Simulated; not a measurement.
**Cs2Li: one candidate of a structure search**

Aim: relax a trial structure of Cs2Li and see where it ends.

Program: an electronic-structure code. Level of theory: DFT PBE, scalar-relativistic, plane waves, PAW. These are calculated values, not measurements.

## (1) The starting structure

The structure is cubic, space group Fm-3m (No. 225). The conventional cell has a = 7.880 Å, b = 7.880 Å, c = 7.880 Å, α = 90.00°, β = 90.00°, γ = 90.00°. Cs (site symmetry -43m) is surrounded by 4 Li at 3.41 Å. Li (site symmetry m-3m) is surrounded by 8 Cs at 3.41 Å.

As a file:

```cif
data_structure
_symmetry_space_group_name_H-M 'P 1'
_symmetry_Int_Tables_number 1
_cell_length_a 5.5723
_cell_length_b 5.5723
_cell_length_c 5.5723
_cell_angle_alpha 60.000
_cell_angle_beta 60.000
_cell_angle_gamma 60.000
_cell_volume 122.34
loop_
_atom_site_label
_atom_site_type_symbol
_atom_site_fract_x
_atom_site_fract_y
_atom_site_fract_z
_atom_site_occupancy
Cs1 Cs 0.25000 0.25000 0.25000 1
Cs2 Cs 0.75000 0.75000 0.75000 1
Li1 Li 0.00000 0.00000 0.00000 1
```

Recipe of the guess: random cell by space group and Wyckoff sites (Fm-3m, No. 225). Lengths come from tabulated atomic sizes and are only a guess.

## (2) A first look at the guess

input.yaml reads:

```yaml
crystal:
  lattice:
    - [0.0, 3.94020021, 3.94020021]
    - [3.94020021, 0.0, 3.94020021]
    - [3.94020021, 3.94020021, 0.0]
  atoms:
    - { symbol: Cs, position: [0.25, 0.25, 0.25] }
    - { symbol: Cs, position: [0.75, 0.75, 0.75] }
    - { symbol: Li, position: [0.0, 0.0, 0.0] }
basis:
  ecutwfc: 420
kpoints:
  mp_grid: { grid: [4, 4, 4] }
hamiltonian:
  xc: pbe
scf:
  occupations: { method: gaussian, width: 0.1 }
  lower_state_search: "off"
output:
  forces: true
  stress: true
  eigenvalues: true
```

The run is started by

```console
> dft run input.yaml --threads 1 --pin off --max-ram 2048MiB --backend cpu --events-out ev --progress --plain --runs-dir out
```

Output (excerpt; [...] marks lines left out):

```text
Warning: RAYON_NUM_THREADS=1 ignored (pool sized by the plan → 1); use --threads N
[...]
Pseudopotentials: kind: paw
Pseudopotential: Cs, paw, valence charge 9, recommended cutoff 420 eV (normal), Cs.paw
Pseudopotential: Li, paw, valence charge 3, recommended cutoff 420 eV (normal), Li.paw
Functional definition: PBE
[...]
Crystal: 3 atoms, lattice volume = 122.345 Å³
Basis set: ecut = 420 eV, 2421 PW (Γ), exchange–correlation on 80×80×80 points (8 copies of the dense FFT grid, shifted against one another)
Bands: 15, of which v1, the nominal top of the filled ones, is band 11 counted from 1 (10 counted from 0)
Symmetry: 48 space group operations
Space group: Fm-3m (ITA 225), of the structure as read, at distance tolerance 5.0e-5 Å
[...]
SCF converged after 7 iterations
Free energy (F): -11544.143965 eV
[...]
E sigma→0 (E₀):  -11544.131973 eV
Entropy (-TS):   -0.023983 eV (-7.994 meV/atom)
Fermi energy:    6.079313 eV
[...]
--- Forces (eV/Å), atoms counted from 1 ---
  atom   1  Cs     0.00000000     0.00000000    -0.00000000
  atom   2  Cs    -0.00000000     0.00000000    -0.00000000
  atom   3  Li    -0.00000000     0.00000000    -0.00000000
[...]
--- Stress (GPa, compression-positive) ---
        6.062568       0.000000       0.000000
       -0.000000       6.062568      -0.000000
       -0.000000       0.000000       6.062568
  P = ⅓ Tr σ = 6.0626 GPa (60.626 kbar)
--- Band table (eV; the first three rows and the last of 8) ---
  k-point 0: bands = ["-40.9845", "-17.3160", "-16.9737", "-4.4394", "-4.4394", "-4.4394", "-3.6164", "-3.6164", "-3.6164", "3.9501", "6.0641", "6.0641", "6.0641", "7.3204", "7.3204"]
[...]
```

Run time: 1.1 s. Hardware: 1 thread of Arm Neoverse V2, shared host; peak memory 0.34 GiB.

Read-out: pressure 6.1 GPa, largest force 0.00 eV/Å, gap on this mesh none (metal). A guess like this is first relaxed loosely on the coarse mesh.

## (3) Rough relaxation on the coarse mesh

Changes to input.yaml since step 2:

```diff
@@ -22 +22,6 @@
   eigenvalues: true
+relax:
+  adjacent_minimum: "off"
+  f_tol: 0.04
+  max_steps: 70
+  cell: { stress_tol: 0.4 }
```

The run is started by

```console
> dft run input.yaml --threads 1 --pin off --max-ram 2048MiB --backend cpu --events-out ev --progress --plain --runs-dir out
```

Output:

```text
Warning: RAYON_NUM_THREADS=1 ignored (pool sized by the plan → 1); use --threads N
Engine: dft, aarch64-unknown-linux-gnu
[... 4 set-up lines as earlier in the session ...]
  parameter kappa = 0.804
  parameter beta = 0.06672455060314922
  exchange = pbe_x(kappa = kappa, mu = beta*pi^2/3)
  correlation = pbe_c(beta = beta)
Crystal: 3 atoms, lattice volume = 122.345 Å³
Basis set: ecut = 420 eV, 2421 PW (Γ), exchange–correlation on 80×80×80 points (8 copies of the dense FFT grid, shifted against one another)
Bands: 15, of which v1, the nominal top of the filled ones, is band 11 counted from 1 (10 counted from 0)
[... 2 set-up lines as earlier in the session ...]
k-points: 8 of 64
Non-local potential: Cs, projectors of the file, l = 0: 3, l = 1: 2, l = 2: 2, l = 3: 2
Non-local potential: Li, projectors of the file, l = 0: 3, l = 1: 2, l = 2: 1
PAW form: soft (Blöchl's): semilocal exchange-correlation on the pseudo side does not see the compensation charge
PAW one-centre angular grid: Cs, 194 points (default); XC on 64 Gauss nodes
PAW one-centre angular grid: Li, 110 points (default); XC on 64 Gauss nodes
Initial density: superposition of atomic densities (neutral atoms: chi_scale 0, normalization atom), corrected by the library's trained network
Initial wavefunctions: pseudopotential atomic-orbital guess
Functional: x = pbe(κ = 0.804, μ = 0.2195149727645171), c = pbe(β = 0.06672455060314922)
SCF iter   1: F=—  HF=-11544.150924 eV  |F-HF|=—  |Δ(HF+E_count)|=         —  Δρ=2.61e-3  dr2=2.65e-2  ethr=1.77e-3  ⟨swp⟩=5.5  Hψ=651  notcnv=0
preconditioner: auto → Kerker (q_TF=auto, 2.034 Å⁻¹)  [metal: Δε(μ)=0.067 eV  Ē_g=9.638 eV  σ=0.100 eV  W_gap=0.36  n_scr=14 (ndim 8)  ℏωp=13.0 eV  f_vac=0.000  D(μ)=5.02/eV (n_scr^D=50)]
SCF iter   2: F=—  HF=-11544.147776 eV  |F-HF|=—  |Δ(HF+E_count)|=   3.15e-3  Δρ=1.79e-3  dr2=1.50e-2  ethr=1.26e-4  ⟨swp⟩=1.0  Hψ=184  notcnv=0
SCF iter   3: F=—  HF=-11544.144258 eV  |F-HF|=—  |Δ(HF+E_count)|=   3.52e-3  Δρ=4.51e-4  dr2=9.33e-4  ethr=7.14e-5  ⟨swp⟩=2.0  Hψ=134  notcnv=0
SCF iter   4: F=—  HF=-11544.143967 eV  |F-HF|=—  |Δ(HF+E_count)|=   2.92e-4  Δρ=1.71e-4  dr2=6.45e-5  ethr=4.44e-6  ⟨swp⟩=2.0  Hψ=171  notcnv=0
SCF iter   5: F=—  HF=-11544.143963 eV  |F-HF|=—  |Δ(HF+E_count)|=   3.24e-6  Δρ=5.67e-5  dr2=7.95e-6  ethr=3.07e-7  ⟨swp⟩=2.0  Hψ=191  notcnv=0
SCF iter   6: F=—  HF=-11544.143964 eV  |F-HF|=—  |Δ(HF+E_count)|=   9.49e-7  Δρ=1.79e-5  dr2=6.55e-7  ethr=3.79e-8  ⟨swp⟩=2.9  Hψ=192  notcnv=0
SCF iter   7: F=-11544.143965 eV  HF=-11544.143964 eV  |F-HF|=1.92e-8  |Δ(HF+E_count)|=   2.13e-7  Δρ=6.47e-6  dr2=7.58e-8  ethr=4.76e-10  ⟨swp⟩=5.6  Hψ=576  notcnv=0
SCF 1 converged in 7 iterations: F = -11544.143965 eV  dr2 = 7.58e-8
relax step   1: F+E_penalty+E_count = -11544.14396450 eV  Δ(F+E_penalty+E_count) = +0.000e0 eV  max|allowed force component| = 5.011e-18 eV/Å  Δτ_max = 0.0000 Å  P = +6.063 GPa  Ω = 122.345 Å³  (7 SCF iters, dr2 threshold 1.00e-7 eV, accepted)
Crystal: 3 atoms, lattice volume = 141.124 Å³
Basis set: ecut = 420 eV, 2733 PW (Γ), exchange–correlation on 80×80×80 points (8 copies of the dense FFT grid, shifted against one another)
Initial density: handed on by an earlier stage of this run
Initial wavefunctions: those handed on with the density
iter 1 solved again at ethr=1.38e-4 eV; its pass at ethr=3.10e-3 eV (dr2=2.90e-2 eV) is discarded
SCF iter   1: F=—  HF=-11544.736450 eV  |F-HF|=—  |Δ(HF+E_count)|=         —  Δρ=2.70e-3  dr2=3.11e-2  ethr=1.38e-4  ⟨swp⟩=1.5  Hψ=863  notcnv=0
preconditioner: auto → Kerker (q_TF=auto, 1.986 Å⁻¹)  [metal: Δε(μ)=0.087 eV  Ē_g=9.704 eV  σ=0.100 eV  W_gap=0.41  n_scr=14 (ndim 8)  ℏωp=12.1 eV  f_vac=0.000  D(μ)=3.22/eV (n_scr^D=14)]
SCF iter   2: F=—  HF=-11544.729689 eV  |F-HF|=—  |Δ(HF+E_count)|=   6.76e-3  Δρ=1.75e-3  dr2=1.50e-2  ethr=1.38e-4  ⟨swp⟩=1.0  Hψ=120  notcnv=0
SCF iter   3: F=—  HF=-11544.724120 eV  |F-HF|=—  |Δ(HF+E_count)|=   5.57e-3  Δρ=4.60e-4  dr2=4.73e-4  ethr=7.15e-5  ⟨swp⟩=2.1  Hψ=179  notcnv=0
SCF iter   4: F=—  HF=-11544.724026 eV  |F-HF|=—  |Δ(HF+E_count)|=   9.40e-5  Δρ=9.33e-5  dr2=1.82e-5  ethr=2.25e-6  ⟨swp⟩=2.0  Hψ=204  notcnv=0
SCF iter   5: F=—  HF=-11544.724014 eV  |F-HF|=—  |Δ(HF+E_count)|=   1.25e-5  Δρ=2.59e-5  dr2=1.25e-6  ethr=8.65e-8  ⟨swp⟩=2.0  Hψ=209  notcnv=0
SCF iter   6: F=-11544.724014 eV  HF=-11544.724014 eV  |F-HF|=6.85e-8  |Δ(HF+E_count)|=   4.47e-7  Δρ=7.46e-6  dr2=1.65e-7  ethr=1.43e-9  ⟨swp⟩=6.6  Hψ=640  notcnv=0
SCF 2 converged in 6 iterations: F = -11544.724014 eV  dr2 = 1.65e-7
relax step   2: F+E_penalty+E_count = -11544.72401418 eV  Δ(F+E_penalty+E_count) = -5.800e-1 eV  max|allowed force component| = 5.879e-18 eV/Å  Δτ_max = 0.0000 Å  P = +3.958 GPa  Ω = 141.124 Å³  energy of the carried Pulay correction = -1.019e-4 eV  (6 SCF iters, dr2 threshold 3.00e-7 eV, accepted)
Crystal: 3 atoms, lattice volume = 161.733 Å³
Basis set: ecut = 420 eV, 3143 PW (Γ), exchange–correlation on 80×80×80 points (8 copies of the dense FFT grid, shifted against one another)
iter 1 solved again at ethr=9.19e-5 eV; its pass at ethr=3.10e-3 eV (dr2=1.93e-2 eV) is discarded
SCF iter   1: F=—  HF=-11545.136432 eV  |F-HF|=—  |Δ(HF+E_count)|=         —  Δρ=1.92e-3  dr2=1.95e-2  ethr=9.19e-5  ⟨swp⟩=1.0  Hψ=922  notcnv=0
preconditioner: auto → none  [insulator: Δε(μ)=0.247 eV  Ē_g=9.602 eV  σ=0.100 eV  W_gap=0.82  n_scr=14 (ndim 8)  ℏωp=11.3 eV  f_vac=0.000  D(μ)=3.52/eV (n_scr^D=14)  ε∞_Penn≈2.4]
SCF iter   2: F=—  HF=-11545.128807 eV  |F-HF|=—  |Δ(HF+E_count)|=   7.63e-3  Δρ=4.94e-4  dr2=8.00e-4  ethr=9.19e-5  ⟨swp⟩=2.8  Hψ=190  notcnv=0
SCF iter   3: F=—  HF=-11545.128667 eV  |F-HF|=—  |Δ(HF+E_count)|=   1.40e-4  Δρ=1.78e-4  dr2=5.08e-5  ethr=3.81e-6  ⟨swp⟩=2.8  Hψ=206  notcnv=0
SCF iter   4: F=—  HF=-11545.128676 eV  |F-HF|=—  |Δ(HF+E_count)|=   8.60e-6  Δρ=1.07e-5  dr2=1.95e-7  ethr=1.43e-9  ⟨swp⟩=6.1  Hψ=754  notcnv=0
SCF iter   5: F=-11545.128676 eV  HF=-11545.128676 eV  |F-HF|=1.75e-8  |Δ(HF+E_count)|=   1.71e-7  Δρ=3.36e-6  dr2=1.74e-8  ethr=9.27e-10  ⟨swp⟩=3.0  Hψ=476  notcnv=0
SCF 3 converged in 5 iterations: F = -11545.128676 eV  dr2 = 1.74e-8
relax step   3: F+E_penalty+E_count = -11545.12867593 eV  Δ(F+E_penalty+E_count) = -4.047e-1 eV  max|allowed force component| = 5.782e-18 eV/Å  Δτ_max = 0.0000 Å  P = +2.448 GPa  Ω = 161.733 Å³  energy of the carried Pulay correction = -1.983e-4 eV  (5 SCF iters, dr2 threshold 3.00e-7 eV, accepted)
Crystal: 3 atoms, lattice volume = 184.257 Å³
Basis set: ecut = 420 eV, 3647 PW (Γ), exchange–correlation on 80×80×80 points (8 copies of the dense FFT grid, shifted against one another)
iter 1 solved again at ethr=5.83e-5 eV; its pass at ethr=3.10e-3 eV (dr2=1.22e-2 eV) is discarded
SCF iter   1: F=—  HF=-11545.398918 eV  |F-HF|=—  |Δ(HF+E_count)|=         —  Δρ=1.42e-3  dr2=1.34e-2  ethr=5.83e-5  ⟨swp⟩=2.2  Hψ=930  notcnv=0
preconditioner: auto → Kerker (q_TF=auto, 1.900 Å⁻¹)  [metal: Δε(μ)=0.094 eV  Ē_g=9.652 eV  σ=0.100 eV  W_gap=0.41  n_scr=14 (ndim 8)  ℏωp=10.6 eV  f_vac=0.000  D(μ)=3.16/eV (n_scr^D=14)]
SCF iter   2: F=—  HF=-11545.396439 eV  |F-HF|=—  |Δ(HF+E_count)|=   2.48e-3  Δρ=9.47e-4  dr2=6.90e-3  ethr=5.83e-5  ⟨swp⟩=1.0  Hψ=120  notcnv=0
SCF iter   3: F=—  HF=-11545.393987 eV  |F-HF|=—  |Δ(HF+E_count)|=   2.45e-3  Δρ=2.65e-4  dr2=3.39e-4  ethr=3.28e-5  ⟨swp⟩=2.8  Hψ=190  notcnv=0
SCF iter   4: F=—  HF=-11545.393905 eV  |F-HF|=—  |Δ(HF+E_count)|=   8.13e-5  Δρ=7.42e-5  dr2=1.47e-5  ethr=1.62e-6  ⟨swp⟩=2.0  Hψ=204  notcnv=0
SCF iter   5: F=—  HF=-11545.393910 eV  |F-HF|=—  |Δ(HF+E_count)|=   4.09e-6  Δρ=2.31e-5  dr2=1.06e-6  ethr=7.01e-8  ⟨swp⟩=2.0  Hψ=206  notcnv=0
SCF iter   6: F=-11545.393911 eV  HF=-11545.393910 eV  |F-HF|=7.19e-8  |Δ(HF+E_count)|=   9.60e-7  Δρ=5.51e-6  dr2=1.72e-7  ethr=1.43e-9  ⟨swp⟩=7.5  Hψ=662  notcnv=0
SCF 4 converged in 6 iterations: F = -11545.393911 eV  dr2 = 1.72e-7
relax step   4: F+E_penalty+E_count = -11545.39391056 eV  Δ(F+E_penalty+E_count) = -2.652e-1 eV  max|allowed force component| = 9.155e-18 eV/Å  Δτ_max = 0.0000 Å  P = +1.404 GPa  Ω = 184.257 Å³  energy of the carried Pulay correction = -2.892e-4 eV  (6 SCF iters, dr2 threshold 3.00e-7 eV, accepted)
Crystal: 3 atoms, lattice volume = 208.147 Å³
Basis set: ecut = 420 eV, 4015 PW (Γ), exchange–correlation on 80×80×80 points (8 copies of the dense FFT grid, shifted against one another)
iter 1 solved again at ethr=3.91e-5 eV; its pass at ethr=3.10e-3 eV (dr2=8.20e-3 eV) is discarded
SCF iter   1: F=—  HF=-11545.547251 eV  |F-HF|=—  |Δ(HF+E_count)|=         —  Δρ=1.06e-3  dr2=9.04e-3  ethr=3.91e-5  ⟨swp⟩=2.8  Hψ=977  notcnv=0
preconditioner: auto → none  [insulator: Δε(μ)=0.187 eV  Ē_g=1.874 eV  σ=0.100 eV  W_gap=0.78  n_scr=14 (ndim 8)  ℏωp=4.5 eV  f_vac=0.000  D(μ)=2.49/eV (n_scr^D=14)  ε∞_Penn≈6.7]
SCF iter   2: F=—  HF=-11545.544197 eV  |F-HF|=—  |Δ(HF+E_count)|=   3.05e-3  Δρ=3.23e-4  dr2=4.43e-4  ethr=3.91e-5  ⟨swp⟩=2.9  Hψ=199  notcnv=0
SCF iter   3: F=—  HF=-11545.544200 eV  |F-HF|=—  |Δ(HF+E_count)|=   3.62e-6  Δρ=1.09e-4  dr2=2.48e-5  ethr=2.11e-6  ⟨swp⟩=2.6  Hψ=181  notcnv=0
SCF iter   4: F=—  HF=-11545.544228 eV  |F-HF|=—  |Δ(HF+E_count)|=   2.82e-5  Δρ=8.47e-6  dr2=1.88e-7  ethr=1.43e-9  ⟨swp⟩=7.4  Hψ=818  notcnv=0
SCF iter   5: F=-11545.544229 eV  HF=-11545.544229 eV  |F-HF|=1.64e-8  |Δ(HF+E_count)|=   1.57e-7  Δρ=2.53e-6  dr2=1.46e-8  ethr=8.95e-10  ⟨swp⟩=3.0  Hψ=503  notcnv=0
SCF 5 converged in 5 iterations: F = -11545.544229 eV  dr2 = 1.46e-8
relax step   5: F+E_penalty+E_count = -11545.54422860 eV  Δ(F+E_penalty+E_count) = -1.503e-1 eV  max|allowed force component| = 9.252e-18 eV/Å  Δτ_max = 0.0000 Å  P = +0.658 GPa  Ω = 208.147 Å³  energy of the carried Pulay correction = -3.725e-4 eV  (5 SCF iters, dr2 threshold 3.00e-7 eV, accepted)
Crystal: 3 atoms, lattice volume = 234.919 Å³
Basis set: ecut = 420 eV, 4621 PW (Γ), exchange–correlation on 80×80×80 points (8 copies of the dense FFT grid, shifted against one another)
iter 1 solved again at ethr=3.19e-5 eV; its pass at ethr=3.10e-3 eV (dr2=6.70e-3 eV) is discarded
SCF iter   1: F=—  HF=-11545.603726 eV  |F-HF|=—  |Δ(HF+E_count)|=         —  Δρ=8.72e-4  dr2=7.29e-3  ethr=3.19e-5  ⟨swp⟩=3.2  Hψ=973  notcnv=0
preconditioner: auto → Resta (q_TF=auto, 1.824 Å⁻¹)  ε∞=6.2  [insulator: Δε(μ)=0.224 eV  Ē_g=1.839 eV  σ=0.100 eV  W_gap=0.88  n_scr=26 (ndim 8)  ℏωp=4.2 eV  f_vac=0.000  D(μ)=2.48/eV (n_scr^D=14)  ε∞_Penn≈6.2]
SCF iter   2: F=—  HF=-11545.602504 eV  |F-HF|=—  |Δ(HF+E_count)|=   1.22e-3  Δρ=5.39e-4  dr2=3.20e-3  ethr=3.19e-5  ⟨swp⟩=1.0  Hψ=120  notcnv=0
SCF iter   3: F=—  HF=-11545.601564 eV  |F-HF|=—  |Δ(HF+E_count)|=   9.41e-4  Δρ=1.04e-4  dr2=6.92e-5  ethr=1.52e-5  ⟨swp⟩=2.6  Hψ=176  notcnv=0
SCF iter   4: F=—  HF=-11545.601569 eV  |F-HF|=—  |Δ(HF+E_count)|=   5.80e-6  Δρ=3.13e-5  dr2=2.06e-6  ethr=3.30e-7  ⟨swp⟩=2.0  Hψ=203  notcnv=0
SCF iter   5: F=-11545.601571 eV  HF=-11545.601571 eV  |F-HF|=2.32e-7  |Δ(HF+E_count)|=   1.60e-6  Δρ=7.06e-6  dr2=1.44e-7  ethr=1.43e-9  ⟨swp⟩=8.8  Hψ=713  notcnv=0
SCF 6 converged in 5 iterations: F = -11545.601571 eV  dr2 = 1.44e-7
relax step   6: F+E_penalty+E_count = -11545.60157121 eV  Δ(F+E_penalty+E_count) = -5.734e-2 eV  max|allowed force component| = 1.966e-17 eV/Å  Δτ_max = 0.0000 Å  P = +0.061 GPa  Ω = 234.919 Å³  energy of the carried Pulay correction = -4.532e-4 eV  (5 SCF iters, dr2 threshold 3.00e-7 eV, accepted)
Basis set: ecut = 420 eV, 4621 PW (Γ), exchange–correlation on 96×96×96 points (8 copies of the dense FFT grid, shifted against one another)
Initial wavefunctions: pseudopotential atomic-orbital guess (no wavefunctions were taken with the density)
iter 1 solved again at ethr=1.07e-6 eV; its pass at ethr=3.10e-3 eV (dr2=2.26e-4 eV) is discarded
SCF iter   1: F=—  HF=-11545.647281 eV  |F-HF|=—  |Δ(HF+E_count)|=         —  Δρ=8.27e-4  dr2=2.27e-4  ethr=1.07e-6  ⟨swp⟩=3.5  Hψ=1074  notcnv=0
preconditioner: auto → Resta (q_TF=auto, 1.824 Å⁻¹)  ε∞=6.1  [insulator: Δε(μ)=0.222 eV  Ē_g=1.853 eV  σ=0.100 eV  W_gap=0.88  n_scr=26 (ndim 8)  ℏωp=4.2 eV  f_vac=0.000  D(μ)=2.50/eV (n_scr^D=14)  ε∞_Penn≈6.1]
SCF iter   2: F=—  HF=-11545.650347 eV  |F-HF|=—  |Δ(HF+E_count)|=   3.07e-3  Δρ=4.33e-4  dr2=6.01e-5  ethr=1.07e-6  ⟨swp⟩=2.0  Hψ=203  notcnv=0
SCF iter   3: F=—  HF=-11545.651323 eV  |F-HF|=—  |Δ(HF+E_count)|=   9.76e-4  Δρ=3.85e-5  dr2=1.25e-6  ethr=2.86e-7  ⟨swp⟩=2.0  Hψ=204  notcnv=0
SCF iter   4: F=—  HF=-11545.651296 eV  |F-HF|=—  |Δ(HF+E_count)|=   2.68e-5  Δρ=3.54e-6  dr2=6.88e-8  ethr=5.95e-9  ⟨swp⟩=2.0  Hψ=203  notcnv=0
SCF iter   5: F=—  HF=-11545.651296 eV  |F-HF|=—  |Δ(HF+E_count)|=   9.67e-9  Δρ=7.94e-7  dr2=7.42e-9  ethr=3.28e-10  ⟨swp⟩=2.0  Hψ=135  notcnv=0
SCF iter   6: F=-11545.651296 eV  HF=-11545.651296 eV  |F-HF|=2.15e-10  |Δ(HF+E_count)|=   1.93e-9  Δρ=3.13e-7  dr2=1.35e-9  ethr=9.14e-12  ⟨swp⟩=5.5  Hψ=457  notcnv=0
SCF 7 converged in 6 iterations: F = -11545.651296 eV  dr2 = 1.35e-9
relax step   7: F+E_penalty+E_count = -11545.65129617 eV  Δ(F+E_penalty+E_count) = -4.972e-2 eV  max|allowed force component| = 1.908e-17 eV/Å  Δτ_max = 0.0000 Å  P = +0.293 GPa  Ω = 234.919 Å³  stress off target by 2.93e-1 GPa  SCF on the basis re-selected at this cell (its energy is not comparable with the rows above)  (6 SCF iters)
basis re-selected at this cell: Δ(F+E_penalty+E_count) = -4.972e-2 eV, ΔP = +0.232 GPa vs the last step (what re-selecting the basis moved, of the pressure what is left beyond the Pulay correction that the steps carried, after the strain that the cell walked since its last selection, with what the two solves' SCF thresholds leave and, on support functions, any second-order correction that the steps lacked; it is no measure of the basis error at this ecutwfc). The dense FFT grid was sized anew with the basis: this SCF ran on 48×48×48 points, the steps before it on 40×40×40, so part of this shift can come from that change (see relax.cell in the input reference). This SCF's stress stands 2.93e-1 GPa from its target on what of the cell is left free (relax.cell.stress_tol is 4.00e-1 GPa) and its largest allowed force component is 1.91e-17 eV/Å (relax.f_tol is 4.00e-2 eV/Å): within both
SCF converged after 6 iterations
Free energy (F): -11545.651296 eV
Harris-Foulkes:  -11545.651296 eV  (|F-HF|=2.15e-10)
Internal energy: -11545.638814 eV  (E = F + TS)
E sigma→0 (E₀):  -11545.645055 eV
Entropy (-TS):   -0.012482 eV (-4.161 meV/atom)
Fermi energy:    2.293072 eV
--- Per-component energies (eV) ---
  E_band       = -268.918672
  E_kinetic    = 302.880940
  E_local      = -908.617975  (includes V_loc(G=0)·N_el)
  E_nonlocal   = 27.187045
  E_hartree    = 312.848743
  E_xc         = -355.725096
  E_vxc        = -261.954083  (∫ρ·V_xc dr)
  E_paw        = -10154.477590  (= ΣΔE_a)
  E_vpaw       = -54.111591  (= ΣTr[D̂ρ^β])
  E_aug_tail   = 0.000010  (compensation charges beyond the density's cutoff)
  E_ewald      = -769.734890
  E_smearing   = -0.012482  (= −TS)
  E_closure    = 0.000000  (closes the sum)
  Σ components = -11545.651296   (vs F -11545.651296, Δ=0.00e0)
--- Forces (eV/Å), atoms counted from 1 ---
  atom   1  Cs     0.00000000     0.00000000     0.00000000
  atom   2  Cs    -0.00000000    -0.00000000    -0.00000000
  atom   3  Li     0.00000000    -0.00000000     0.00000000
  max |Σ_I F_I| component: 1.73e-18 eV/Å
--- Stress (GPa, compression-positive) ---
        0.292941       0.000000       0.000000
        0.000000       0.292941       0.000000
       -0.000000       0.000000       0.292941
  P = ⅓ Tr σ = 0.2929 GPa (2.929 kbar)
--- Band table (eV; the first three rows and the last of 8) ---
  k-point 0: bands = ["-45.3909", "-21.3153", "-21.2885", "-8.2011", "-8.2011", "-8.2011", "-8.0485", "-8.0485", "-8.0485", "0.3274", "2.8769", "2.8769", "2.8769", "3.8101", "3.8101"]
  k-point 1: bands = ["-45.3909", "-21.3113", "-21.2924", "-8.1852", "-8.1805", "-8.1805", "-8.0780", "-8.0727", "-8.0727", "0.6889", "2.5288", "3.0725", "3.0725", "3.9591", "3.9591"]
  k-point 2: bands = ["-45.3909", "-21.3018", "-21.3018", "-8.1400", "-8.1366", "-8.1294", "-8.1294", "-8.1274", "-8.1274", "1.3708", "1.9450", "3.3206", "3.3206", "4.2273", "4.2273"]
  k-point 7: bands = ["-45.3909", "-21.3017", "-21.3017", "-8.2455", "-8.2432", "-8.1312", "-8.1312", "-8.0204", "-8.0194", "1.7419", "2.4041", "2.4041", "2.8915", "3.6919", "4.4989"]
--- Relaxed structure (6 steps of the walk, 6 accepted, 1 SCFs on fresh bases) ---
  F+E_penalty+E_count = -11545.65129617 eV   max|allowed force component| = 1.908e-17 eV/Å   (the final SCF, on the basis selected at the relaxed cell)
  cell:  # Å, volume = 234.9187 Å³
    - [2.6814395323113038e-33, 4.8973656427265935, 4.8973656427265935]
    - [4.8973656427265935, 3.280145746176536e-33, 4.8973656427265935]
    - [4.8973656427265935, 4.8973656427265935, -2.1273178237339086e-33]
  atoms:
    - { symbol: Cs, position: [0.25, 0.25, 0.25] }
    - { symbol: Cs, position: [0.7500000000000001, 0.7500000000000001, 0.7500000000000001] }
    - { symbol: Li, position: [-5.672847698104466e-35, 3.5259060861068154e-35, 5.774678920807911e-35] }
```

Run time: 8.4 s. Hardware: 1 thread of Arm Neoverse V2, shared host; peak memory 0.43 GiB.

Relaxation path:

```
step  energy from step 1 (eV/cell)  largest force component (eV/Å)  pressure (GPa)  volume (Å³)
   1                        0.0000                          0.0000            6.06       122.34
   2                       -0.5800                          0.0000            3.96       141.12
   3                       -0.9847                          0.0000            2.45       161.73
   4                       -1.2499                          0.0000            1.40       184.26
   5                       -1.4003                          0.0000            0.66       208.15
   6                       -1.4576                          0.0000            0.06       234.92
   7                       -1.5073                          0.0000            0.29       234.92
```

Step 1 is the start. Step 7 repeats the geometry before it on a plane-wave basis chosen anew for that cell, so its energy need not be comparable with the rows above.

Lengths and angles in the start's conventional setting:

|  | before | after | change |
| --- | --- | --- | --- |
| a (Å) | 7.880 | 9.795 | +24.3 % |
| b (Å) | 7.880 | 9.795 | +24.3 % |
| c (Å) | 7.880 | 9.795 | +24.3 % |
| volume (Å³/atom) | 40.78 | 78.31 | +92.0 % |
| shortest distance (Å) | 3.412 | 4.241 | +24.3 % |
| space group (0.01 Å) | Fm-3m | Fm-3m | same |

Forces and stress were held to the start's 48 operations: a distortion of lower symmetry was not tested.

(Continued in part 2 of 3.)
